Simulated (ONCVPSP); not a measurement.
**An ONCV potential for arsenic, from input to tests**

Do these settings give a usable potential? It is generated, then checked for transferability, scattering, ghosts and hardness.

Program: ONCVPSP 4.0.1. Reference atom: PBE, scalar-relativistic, spherical and spin-unpolarised. All values are calculated.

### 1 Settings

Typed settings, in words:

| Item | Value |
| --- | --- |
| element | arsenic (As, Z = 33) |
| type | optimised norm-conserving Vanderbilt (ONCV) |
| frozen core | [Ar] |
| valence charge | 15 |
| reference configuration | 3d10 4s2 4p1.5 (charge +1.5) |
| partial waves | 4s: rc 1.30 bohr, ncon 5, nbas 8, qcut 4.4 1/bohr, 2 projectors, debl 3.5 Ha; 4p: rc 2.00 bohr, ncon 4, nbas 8, qcut 4.2 1/bohr, 1 projector; 3d: rc 1.10 bohr, ncon 4, nbas 9, qcut 13.9 1/bohr, 2 projectors, debl 2.2 Ha |
| local potential | polynomial inside 0.95 bohr (lpopt 3, dvloc0 4 Ha) |
| core correction | Teter function fitted to the true core (icmod 2), fcfact 0.7 |

The nodes and maxima of the atom's own shells, from an earlier all-electron run, set the scale for the radii.

All-electron outer shells of the reference configuration (PBE, scalar-relativistic, ld1.x):

```json
{"shell": "3s", "level (eV)": "-205.67", "outermost node (bohr)": "0.25", "outermost maximum (bohr)": "0.52"}
{"shell": "3p", "level (eV)": "-149.04", "outermost node (bohr)": "0.22", "outermost maximum (bohr)": "0.52"}
{"shell": "3d", "level (eV)": "-55.97", "outermost node (bohr)": "–", "outermost maximum (bohr)": "0.47"}
{"shell": "4s", "level (eV)": "-28.27", "outermost node (bohr)": "0.73", "outermost maximum (bohr)": "1.57"}
{"shell": "4p", "level (eV)": "-17.88", "outermost node (bohr)": "0.77", "outermost maximum (bohr)": "1.85"}
```

### 2 The generation run

Input file As.dat:

```
# ATOM AND REFERENCE CONFIGURATION
# atsym  z   nc   nv     iexc    psfile
  As 33.00    5    3        4      upf
#
#   n    l    f
    1    0    2.00
    2    0    2.00
    2    1    6.00
    3    0    2.00
    3    1    6.00
    3    2   10.00
    4    0    2.00
    4    1    1.50
#
# PSEUDOPOTENTIAL AND OPTIMIZATION
# lmax
    2
#
#   l,   rc,      ep,       ncon, nbas, qcut
    0    1.30    0.00    5    8    4.40
    1    2.00    0.00    4    8    4.20
    2    1.10    0.00    4    9   13.90
#
# LOCAL POTENTIAL
# lloc, lpopt,  rc(5),   dvloc0
    4    3    0.95    4.00
#
# VANDERBILT-KLEINMAN-BYLANDER PROJECTORs
# l, nproj, debl
    0    2    3.50
    1    1    1.10
    2    2    2.20
#
# MODEL CORE CHARGE
# icmod, fcfact, rcfact
    2    0.70    1.05
#
# LOG DERIVATIVE ANALYSIS
# epsh1, epsh2, depsh
   -4.00    5.00    0.02
#
# OUTPUT GRID
# rlmax, drl
    6.00    0.01
#
# TEST CONFIGURATIONS
# ncnf
    4
# nvcnf
#   n    l    f
    3
    3    2   10.00
    4    0    2.00
    4    1    3.00
#
    3
    3    2   10.00
    4    0    2.00
    4    1    2.00
#
    3
    3    2   10.00
    4    0    2.00
    4    1    1.00
#
    3
    3    2   10.00
    4    0    2.00
    4    1    0.00
#
```

Started as:

```sh
oncvpsp.x < As.dat > As.out
```

Output in As.out (without the consistency checks and plot data):

```text
ONCVPSP  (Optimized Norm-Conservinng Vanderbilt PSeudopotential)
scalar-relativistic version 4.0.1

#   n    l    f        energy (Ha)
    1    0    2.00    -4.3125717E+02
    2    0    2.00    -5.5204339E+01
    2    1    6.00    -4.8475965E+01
    3    0    2.00    -7.5582490E+00
    3    1    6.00    -5.4771273E+00
    3    2   10.00    -2.0569336E+00
    4    0    2.00    -1.0390283E+00
    4    1    1.50    -6.5705308E-01

Reference configufation results
  iterations    20
  all-electron total energy (Ha)   -2.26018391D+03

Begin loop to  construct optimized pseudo wave functions
and semi-local pseudopoentials for all angular momenta

   Wellstate for l =  0  n =  6
     eigenvalue =   2.4610
     asymptotic potential =   2.9610
     half-point radius =  2.8209

Calculating optimized projector #   1

 for l=   0

    Fraction of norm inside rc  0.191606
    Optimizing pswf for qcut=   4.41 a_B^-1,  ecut=   9.74 Ha
    Residual kinetic energy error=  3.63D-02 Ha

    Energy error per electron        Cutoff
         Ha          eV             Ha
         0.01000     0.27211       66.58
         0.00100     0.02721       92.86
         0.00010     0.00272      106.25
         0.00001     0.00027      131.04

Calculating optimized projector #   2

 for l=   0

    Fraction of norm inside rc  0.060283
    Optimizing pswf for qcut=   4.41 a_B^-1,  ecut=   9.74 Ha
    Residual kinetic energy error=  1.72D-02 Ha

    Energy error per electron        Cutoff
         Ha          eV             Ha
         0.01000     0.27211       10.40
         0.00100     0.02721       14.70
         0.00010     0.00272      122.27
         0.00001     0.00027      141.19

Calculating optimized projector #   1

 for l=   1

    Fraction of norm inside rc  0.441664
    Optimizing pswf for qcut=   4.21 a_B^-1,  ecut=   8.86 Ha
    Residual kinetic energy error=  3.83D-04 Ha

    Energy error per electron        Cutoff
         Ha          eV             Ha
         0.01000     0.27211        2.60
         0.00100     0.02721        7.15
         0.00010     0.00272       25.05
         0.00001     0.00027       49.29

   Wellstate for l =  2  n =  4
     eigenvalue =   0.1431
     asymptotic potential =   0.6431
     half-point radius =  2.4875

Calculating optimized projector #   1

 for l=   2

    Fraction of norm inside rc  0.890710
    Optimizing pswf for qcut=  13.90 a_B^-1,  ecut=  96.54 Ha
    Residual kinetic energy error=  2.02D-05 Ha

    Energy error per electron        Cutoff
         Ha          eV             Ha
         0.01000     0.27211       71.59
         0.00100     0.02721       82.03
         0.00010     0.00272       90.36
         0.00001     0.00027      138.49

Calculating optimized projector #   2

 for l=   2

    Fraction of norm inside rc  0.046619
    Optimizing pswf for qcut=  13.90 a_B^-1,  ecut=  96.54 Ha
    Residual kinetic energy error=  1.08D-05 Ha

    Energy error per electron        Cutoff
         Ha          eV             Ha
         0.01000     0.27211       62.31
         0.00100     0.02721       76.81
         0.00010     0.00272       87.70
         0.00001     0.00027       97.25

Construct Vanderbilt / Kleinmman-Bylander projectors

B matrix Hermiticity error, ll=   0
   1   2   -2.1496E-04

  Orthonormal projector coefficients -2.9382E+01  7.2435E+00

B matrix Hermiticity error, ll=   2
   1   2    3.0433E-04

  Orthonormal projector coefficients -2.1607E+01 -6.4616E+00

Model core correction analysis
  based on d2Exc/dn_idn_j

d2excae - all-electron derivatives

   -3.604460D-02   -6.543010D-03   -3.864085D-03
   -6.542434D-03   -3.789057D-02   -3.371703D-02
   -3.863635D-03   -3.371486D-02   -3.540605D-02

d2excps - pseudofunction derivatives with no core correction

   -5.539716D-02   -7.409030D-03   -4.022784D-03
   -7.408178D-03   -3.942684D-02   -3.445456D-02
   -4.022309D-03   -3.445283D-02   -3.573995D-02

rms 2nd derivative error    6.494709E-03

amplitude prefactor, scale prefactor
    1.6250    2.0821

d2excps - pseudofunction derivatives with core correction

   -3.840241D-02   -6.553705D-03   -3.632872D-03
   -6.553275D-03   -3.811844D-02   -3.374587D-02
   -3.632458D-03   -3.374349D-02   -3.534793D-02

rms 2nd derivative error    7.974512E-04

Pseudoatom total energy -107.786497

Diagnostic tests using Vanderbilt-Kleinman-Bylander pseudopotentials
  1 or more projectors used as specified by nproj input data

   l    rcore       rmatch      e in        delta e   norm test  slope test

   0   1.3002338   1.3397117  -1.0390283   0.0000018   1.0000779   1.0000635
run_diag: lschvkbbe ERROR   2   1   0  60  2.46097168E+00  2.16487451E+00
   0   1.3002338   1.3397117   2.4609717  -0.2960972   0.0819395   0.0999058

   1   2.0002122   2.0609429  -0.6570531  -0.0000013   1.0000005   1.0000182

   2   1.1063078   1.1398977  -2.0569336  -0.0000138   1.0002358   1.0002647
   2   1.1063078   1.1398977   0.1430664   0.0000301   1.0003836   1.0003836

 Testing for bound ghosts
   n   l    E NL Schr. Eq   E Basis Diag.   E Cutoff

       0                       -8.252736    153.48  WARNING - GHOST(-)
   1   0       -1.039026       -1.017835    153.48

   2   1       -0.657054       -0.655228     55.27

   3   2       -2.056947       -2.056637    362.83

 Testing for highly-localized positive-energy ghosts
       l    <radius>/rc     E Basis Diag.   E Cutoff

Test configuration 0

   n   l     f        eae           eps        diff
   1   0  2.0000 -431.25716525
   2   0  2.0000  -55.20433852
   2   1  6.0000  -48.47596513
   3   0  2.0000   -7.55824902
   3   1  6.0000   -5.47712729
   3   2 10.0000   -2.05693362   -2.05694744   -1.38D-05
   4   0  2.0000   -1.03902833   -1.03902650    1.83D-06
   4   1  1.5000   -0.65705308   -0.65705441   -1.33D-06

    Total energies and differences
      AE_ref= -2.26018391D+03  AE_tst= -2.26018391D+03  dif=  0.00D+00
      PS_ref= -1.07786497D+02  PS_tst= -1.07786497D+02  dif=  1.66D-11
      PSP excitation error= -1.66D-11

Test configuration 1

   n   l     f        eae           eps        diff
   1   0  2.0000 -430.68474654
   2   0  2.0000  -54.63741766
   2   1  6.0000  -47.90834793
   3   0  2.0000   -6.99360286
   3   1  6.0000   -4.91255763
   3   2 10.0000   -1.49369658   -1.49817206   -4.48D-03
   4   0  2.0000   -0.53265325   -0.53297681   -3.24D-04
   4   1  3.0000   -0.19091332   -0.19114885   -2.36D-04

    Total energies and differences
      AE_ref= -2.26018391D+03  AE_tst= -2.26080651D+03  dif= -6.23D-01
      PS_ref= -1.07786497D+02  PS_tst= -1.08409384D+02  dif= -6.23D-01
      PSP excitation error=  2.92D-04

Test configuration 2

   n   l     f        eae           eps        diff
   1   0  2.0000 -431.04793338
   2   0  2.0000  -54.99773572
   2   1  6.0000  -48.26903610
   3   0  2.0000   -7.35274464
   3   1  6.0000   -5.27167127
   3   2 10.0000   -1.85213267   -1.85396985   -1.84D-03
   4   0  2.0000   -0.85830378   -0.85843649   -1.33D-04
   4   1  2.0000   -0.49022998   -0.49032482   -9.48D-05

    Total energies and differences
      AE_ref= -2.26018391D+03  AE_tst= -2.26047028D+03  dif= -2.86D-01
      PS_ref= -1.07786497D+02  PS_tst= -1.08072929D+02  dif= -2.86D-01
      PSP excitation error=  6.46D-05

Test configuration 3

   n   l     f        eae           eps        diff
   1   0  2.0000 -431.48242963
   2   0  2.0000  -55.42607330
   2   1  6.0000  -48.69813149
   3   0  2.0000   -7.77848885
   3   1  6.0000   -5.69728781
   3   2 10.0000   -2.27619489   -2.27424014    1.95D-03
   4   0  2.0000   -1.22918273   -1.22908171    1.01D-04
   4   1  1.0000   -0.83306953   -0.83303456    3.50D-05

    Total energies and differences
      AE_ref= -2.26018391D+03  AE_tst= -2.25981179D+03  dif=  3.72D-01
      PS_ref= -1.07786497D+02  PS_tst= -1.07414334D+02  dif=  3.72D-01
      PSP excitation error= -4.18D-05

Test configuration 4

   n   l     f        eae           eps        diff
   1   0  2.0000 -431.97662462
   2   0  2.0000  -55.91023323
   2   1  6.0000  -49.18349980
   3   0  2.0000   -8.25834629
   3   1  6.0000   -6.17686237
   3   2 10.0000   -2.75313011   -2.74778281    5.35D-03
   4   0  2.0000   -1.63281311   -1.63288932   -7.62D-05

    Total energies and differences
      AE_ref= -2.26018391D+03  AE_tst= -2.25879371D+03  dif=  1.39D+00
      PS_ref= -1.07786497D+02  PS_tst= -1.06395995D+02  dif=  1.39D+00
      PSP excitation error= -3.00D-04
```

Wall time 6 s (1 thread of AMD EPYC 7R43, shared host).

All-electron and pseudo partial waves u(r) = r·R(r), from the program's wave files:

```csv
r (bohr),3d AE,3d PS
0.100,0.1908,0.0342
0.200,0.6388,0.2343
0.300,0.9948,0.6165
0.400,1.1706,1.0344
0.500,1.2020,1.3041
0.600,1.1460,1.3438
0.700,1.0468,1.2072
0.800,0.9317,1.0101
0.900,0.8154,0.8363
1.000,0.7057,0.7072
1.100,0.6060,0.6058
1.200,0.5175,0.5174
1.300,0.4401,0.4400
1.400,0.3731,0.3731
1.500,0.3156,0.3156
1.600,0.2665,0.2665
1.700,0.2246,0.2246
1.800,0.1890,0.1890
1.900,0.1588,0.1588
2.000,0.1333,0.1333
2.100,0.1117,0.1117
2.200,0.0935,0.0935
2.300,0.0782,0.0782
2.400,0.0653,0.0653
2.500,0.0545,0.0545
2.600,0.0455,0.0455
```

Densities times 4π (e/bohr³); a dash where the program caps the true core:

```csv
r (bohr),pseudo valence,true core,model core
0.100,1.615,–,111.8
0.300,42.49,162.6,85.62
0.500,68.49,63.86,49.54
0.700,30.31,22.7,20.92
0.900,9.237,6.089,6.017
1.100,3.888,1.489,1.01
1.300,2.119,0.3543,0.0609
1.500,1.343,0.08397,0.0003902
1.700,0.912,0.02,0.001942
1.900,0.6259,0.004797,6.991e-05
2.100,0.4258,0.001158,0.0001008
2.300,0.2861,0.0002815,3.878e-05
2.500,0.19,6.881e-05,2.54e-06
```

### 3 Transferability, from the output's test configurations

Excitation and ionisation energies from 3d10 4s2 4p1.5, with the error of the potential.

| valence configuration | charge | ΔE all-electron (eV) | error AE − PS (meV) |
| --- | --- | --- | --- |
| 3d10 4s2 4p3 | 0 | -16.942 | +7.9 |
| 3d10 4s2 4p2 | +1 | -7.792 | +1.8 |
| 3d10 4s2 4p1 | +2 | 10.126 | -1.1 |
| 3d10 4s2 4p0 | +3 | 37.829 | -8.2 |

### 4 Logarithmic derivatives

Taken from the files of the generation run. The phase is arctan(r·R′/R) of the radial function R, unwrapped, with energies in Ha. A pole is an energy at which the radial function vanishes at the test radius. The pseudo phase is shifted by a multiple of π to meet the all-electron one at the reference energy. Levels narrower than the energy grid can be missing from the poles. The last column is the largest difference on the grid between −0.5 and +0.5 Ha.

```tsv
channel	radius (bohr)	reference (Ha)	poles AE	poles PS	window around the reference with phases within 0.05 rad (Ha)	largest difference near zero (rad)
s	1.32	-1.04	none	none	the whole range	0.000
p	2.02	-0.66	0.86	0.67, 3.14	below 0.9	0.017
d	1.12	-2.06	-1.22	-1.22	the whole range	0.000
```

Phases (rad) along the scan:

```csv
E (Ha),p AE,p PS,d AE,d PS
-3.98,1.314,1.311,0.815,0.815
-3.50,1.282,1.279,0.554,0.554
-3.02,1.237,1.233,0.016,0.016
-2.54,1.167,1.161,-0.741,-0.741
-2.06,1.041,1.033,-1.220,-1.220
-1.58,0.756,0.744,-1.460,-1.460
-1.10,-0.039,-0.049,-1.602,-1.602
-0.62,-0.963,-0.963,-1.704,-1.704
-0.14,-1.315,-1.320,-1.788,-1.788
0.34,-1.470,-1.487,-1.870,-1.870
0.82,-1.564,-1.607,-1.957,-1.957
1.30,-1.640,-1.774,-2.060,-2.060
1.78,-1.717,-2.873,-2.193,-2.192
2.26,-1.823,-4.471,-2.375,-2.373
2.74,-2.025,-4.644,-2.634,-2.630
3.22,-2.632,-4.724,-2.984,-2.976
3.70,-3.850,-4.788,-3.378,-3.367
4.18,-4.311,-4.860,-3.720,-3.707
4.66,-4.473,-4.970,-3.967,-3.956
```

### 5 Convergence and ghost test

From the same output: the cutoffs (Ha) at which the residual kinetic energy of the hardest occupied pseudo-wave falls to 1 and 0.1 mHa per electron are 93 Ha and 106 Ha.

The program's own ghost test: GHOST(-) flagged for s at -224.6 eV; no localised positive-energy state flagged.

Cutoff (Ha) at which the first wave of each channel reaches a given error (Ha per electron):

```csv
error,s,p,d
1.0e-02,66.6,2.6,71.6
3.2e-03,83.1,3.9,77.2
1.0e-03,92.9,7.1,82.0
3.2e-04,99.8,9.5,86.6
1.0e-04,106.3,25.1,90.4
3.2e-05,111.6,44.0,95.2
1.0e-05,131.0,49.3,138.5
```

### 6 Results

```
                                                quantity                       value
  cutoffs for 1 and 0.1 mHa per electron, occupied waves            93 Ha and 106 Ha
                                            bound ghosts             s at -224.57 eV
                                          GHOST(+) flags          none at low energy
                            largest test error (AE − PS)  -8.2 meV, for 3d10 4s2 4p0
largest phase difference near zero energy, channels read                   0.017 rad
 rms error of d²Exc/dn², without and with the model core           6.49 and 0.80 mHa
```

**Reading.** It has a bound ghost (s), a state that the atom doesn't have, and that rules the file out. By total energies transferability is good: the largest error is 8.2 meV on 37.8 eV, for 3d10 4s2 4p0. Atomic tests can pass in spite of a ghost, since they solve only for the levels asked. The potential is very hard: the looser tolerance needs 93 Ha. Near zero energy the phases of the channels with partial waves agree within 0.017 rad.
